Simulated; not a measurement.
# C3H6O (cyclopropanol): PBE-QIDH/6-31G(d) (spherical functions)

Aim: the electronic atomisation energy of C3H6O (cyclopropanol) at PBE-QIDH/6-31G* (spherical functions), from 4 runs. 

The results are computed with an electronic-structure code.

45 further runs of the same task are left out: 45 set aside as unsound or not needed. Runs told in other sessions of the task aren't counted.

### Step 1. The molecule

C3H6O: 10 atoms, total charge 0, spin state singlet. SMILES: `OC1CC1`. The shape is that of a PBE0-D4/def2-TZVP optimisation. This is one conformer, not always the lowest.

Bond lengths: O1–C2 1.393 Å, C2–C3 1.496 Å, C2–C4 1.484 Å, C3–C4 1.506 Å, O1–H5 0.961 Å, C2–H6 1.088 Å, C3–H7 1.083 Å, C3–H8 1.083 Å, C4–H9 1.082 Å, C4–H10 1.083 Å. Some angles: O1–C2–C3 119.4°, O1–C2–C4 116.1°, C3–C2–C4 60.7°, C2–C3–C4 59.2°, C2–C4–C3 60.0°, O1–C2–H6 114.9°, C3–C2–H6 117.6°, C4–C2–H6 117.5°, C2–O1–H5 108.1°, C2–C3–H7 118.7°.

### Step 2. A single-point energy at PBE-QIDH/6-31G(d) (spherical functions)

Input file job.yaml:

```yaml
crystal:
  periodic: [false, false, false]
  atoms:
    - {symbol: O, position_ang: [-0.629730, 1.024550, -1.228680]}
    - {symbol: C, position_ang: [-0.551460, 0.357980, -0.008220]}
    - {symbol: C, position_ang: [0.184610, -0.941840, 0.071850]}
    - {symbol: C, position_ang: [0.787530, 0.320620, 0.629880]}
    - {symbol: H, position_ang: [-1.263000, 0.560590, -1.782990]}
    - {symbol: H, position_ang: [-1.414620, 0.488780, 0.641340]}
    - {symbol: H, position_ang: [-0.170770, -1.699780, 0.759090]}
    - {symbol: H, position_ang: [0.608360, -1.318730, -0.850920]}
    - {symbol: H, position_ang: [0.854450, 0.438620, 1.703810]}
    - {symbol: H, position_ang: [1.594630, 0.769200, 0.064850]}
basis:
  gaussian:
    orbitals: 6-31G_st_-spherical.json
total_charge: 0
hamiltonian:
  xc: {name: PBE-QIDH}
correlation:
  frozen_orbitals: {C: 1, H: 0, O: 1}
accuracy: high
output:
  orbitals: {seedname: orbitals}
```

The basis set 6-31G* is read from a file made from the Basis Set Exchange's data (not shown).

Started as:

```sh
dft run job.yaml --threads 1 --pin off --max-ram 3480MiB --events-out events.jsonl --progress --plain --runs-dir runs
```

What it wrote:

```text
Warning: RAYON_NUM_THREADS=1 ignored (pool sized by the plan → 1); use --threads N
Functional definition: PBE-QIDH
  name "PBE-QIDH"
  parameter a = 3^(-1/3)
  parameter c = 1/3
  exchange = (1 - a)*pbe_x + a*exact_x
  correlation = (1 - c)*pbe_c + c*(mp2_os + mp2_ss)
1692 factors; integrals over basis functions are off by at most 2.9e-9 eV
mean field evaluation 1: about -5237.5617 eV, gradient 3.5e1 eV
mean field evaluation 2: about -5237.5587 eV, gradient 3.5e1 eV
mean field evaluation 4: about -5240.1888 eV, gradient 2.6e0 eV
mean field evaluation 8: about -5240.2038 eV, gradient 2.2e-2 eV
mean field evaluation 16: about -5240.2038 eV, gradient 6.3e-6 eV
mean field -5240.20379650 eV, -192.5739375835 hartree, gradient 5.1e-8 eV, S^2 0.000000; 0 other end points of the search recorded, 0 dependent functions left out
4 core orbitals not correlated: weight in the atoms' cores, before any rotation towards them, 1.000 or more for the frozen orbitals, at most 0.000 for the correlated occupied ones
reference -5240.20379714 eV, -192.5739376071 hartree; 12, 12 occupied and 52, 52 virtual orbitals, 1692 factors
second order -17.20794846 eV of doubles, -0.00000000 eV of singles
Total energy: -5245.93977996 eV, -192.7847310877 hartree
```

Run time: 6.6 s. Hardware: 1 thread of Arm Neoverse V2, shared host; peak memory 0.2 GiB.

### Step 3. The C atom

Input file input.yaml:

```yaml
crystal:
  periodic: [false, false, false]
  atoms:
    - {symbol: C, position_ang: [0.000000, 0.000000, 0.000000]}
basis:
  gaussian:
    orbitals: 6-31G_st_-spherical.json
magnetization:
  spin_polarized: true
  initial_magnetization: 2
hamiltonian:
  xc: {name: PBE-QIDH}
correlation:
  frozen_orbitals: {C: 1}
accuracy: high
```

The basis set 6-31G* is read from a file made from the Basis Set Exchange's data (not shown).

Started as:

```sh
dft run input.yaml --threads 1 --pin off --max-ram 3480MiB --events-out events.jsonl --progress --plain --runs-dir runs
```

What it wrote (excerpt; [...] marks lines left out):

```text
Warning: RAYON_NUM_THREADS=1 ignored (pool sized by the plan → 1); use --threads N
Functional definition: PBE-QIDH
  name "PBE-QIDH"
[...]
96 factors; integrals over basis functions are off by at most 1.1e-9 eV
[...]
mean field -1027.60548260 eV, -37.7638049496 hartree, gradient 5.6e-9 eV, S^2 2.003086; 0 other end points of the search recorded, 0 dependent functions left out
1 core orbitals not correlated: weight in the atoms' cores, before any rotation towards them, 1.000 or more for the frozen orbitals, at most 0.000 for the correlated occupied ones
reference -1027.60548300 eV, -37.7638049644 hartree; 3, 1 occupied and 10, 12 virtual orbitals, 96 factors
second order -1.57858056 eV of doubles, -0.00000000 eV of singles
Total energy: -1028.13167653 eV, -37.7831422196 hartree
```

Wall time 0.28 s (1 thread of Arm Neoverse V2, shared host).

### Step 4. The H atom, same level

Input file molecule.yaml:

```yaml
basis:
  gaussian:
    orbitals: "6-31G*"
crystal:
  periodic: [false, false, false]
  atoms:
    - {symbol: H, position_ang: [0.000000, 0.000000, 0.000000]}
magnetization:
  spin_polarized: true
  initial_magnetization: 1
hamiltonian:
  xc: {name: PBE-QIDH}
correlation:
  frozen_orbitals: {H: 0}
accuracy: high
```

Started as:

```sh
dft run molecule.yaml --threads 1 --pin off --max-ram 3480MiB --events-out events.jsonl --progress --plain --runs-dir runs
```

What it wrote:

```text
Warning: RAYON_NUM_THREADS=1 ignored (pool sized by the plan → 1); use --threads N
Functional definition: PBE-QIDH
  name "PBE-QIDH"
  parameter a = 3^(-1/3)
  parameter c = 1/3
  exchange = (1 - a)*pbe_x + a*exact_x
  correlation = (1 - c)*pbe_c + c*(mp2_os + mp2_ss)
3 factors; integrals over basis functions are off by at most 5.4e-10 eV
mean field evaluation 1: about -13.5976 eV, gradient 1.1e0 eV
mean field evaluation 2: about -13.5974 eV, gradient 1.1e0 eV
mean field evaluation 4: about -13.6089 eV, gradient 2.2e-4 eV
mean field evaluation 8: about -13.6089 eV, gradient 2.0e-8 eV
mean field -13.60885662 eV, -0.5001162562 hartree, gradient 8.0e-8 eV, S^2 0.750000; 0 other end points of the search recorded, 0 dependent functions left out
reference -13.60885711 eV, -0.5001162743 hartree; 1, 0 occupied and 1, 2 virtual orbitals, 3 factors
second order 0.00000000 eV of doubles, -0.00000000 eV of singles
Total energy: -13.60885711 eV, -0.5001162743 hartree
```

Wall time 0.1 s (1 thread of Arm Neoverse V2, shared host).

### Step 5. The O atom at the same level

Input file input.yaml:

```yaml
basis:
  gaussian:
    orbitals: 6-31G_st_-spherical.json
crystal:
  periodic: [false, false, false]
  atoms:
    - symbol: O
      position_ang: [0.000000, 0.000000, 0.000000]
magnetization:
  spin_polarized: true
  initial_magnetization: 2
hamiltonian:
  xc: {name: PBE-QIDH}
correlation:
  frozen_orbitals: {O: 1}
accuracy: high
```

The basis set 6-31G* is read from a file made from the Basis Set Exchange's data (not shown).

Run the same way, it converges to -74.96097 Eh (log not shown).

### Step 6. Results

Level: PBE-QIDH/6-31G* (spherical functions), 4 core orbitals frozen.

| quantity | value |
| --- | --- |
| molecule: total energy | -192.78473 Eh |
| molecule: HOMO energy (SCF part's orbitals) | -9.66 eV |
| molecule: LUMO energy (SCF part's orbitals) | 4.76 eV |
| molecule: HOMO–LUMO gap (SCF part's orbitals) | 14.42 eV |
| C atom: total energy | -37.78314 Eh |
| C atom: ⟨S²⟩ | 2.003 |
| H atom: total energy | -0.50012 Eh |
| H atom: ⟨S²⟩ | 0.750 |
| O atom: total energy | -74.96097 Eh |
| O atom: ⟨S²⟩ | 2.004 |
| electronic atomisation energy | 40.100 eV |

Taking the molecule apart into free atoms costs 40.10 eV (925 kcal/mol), before zero-point energy and without spin-orbit coupling.
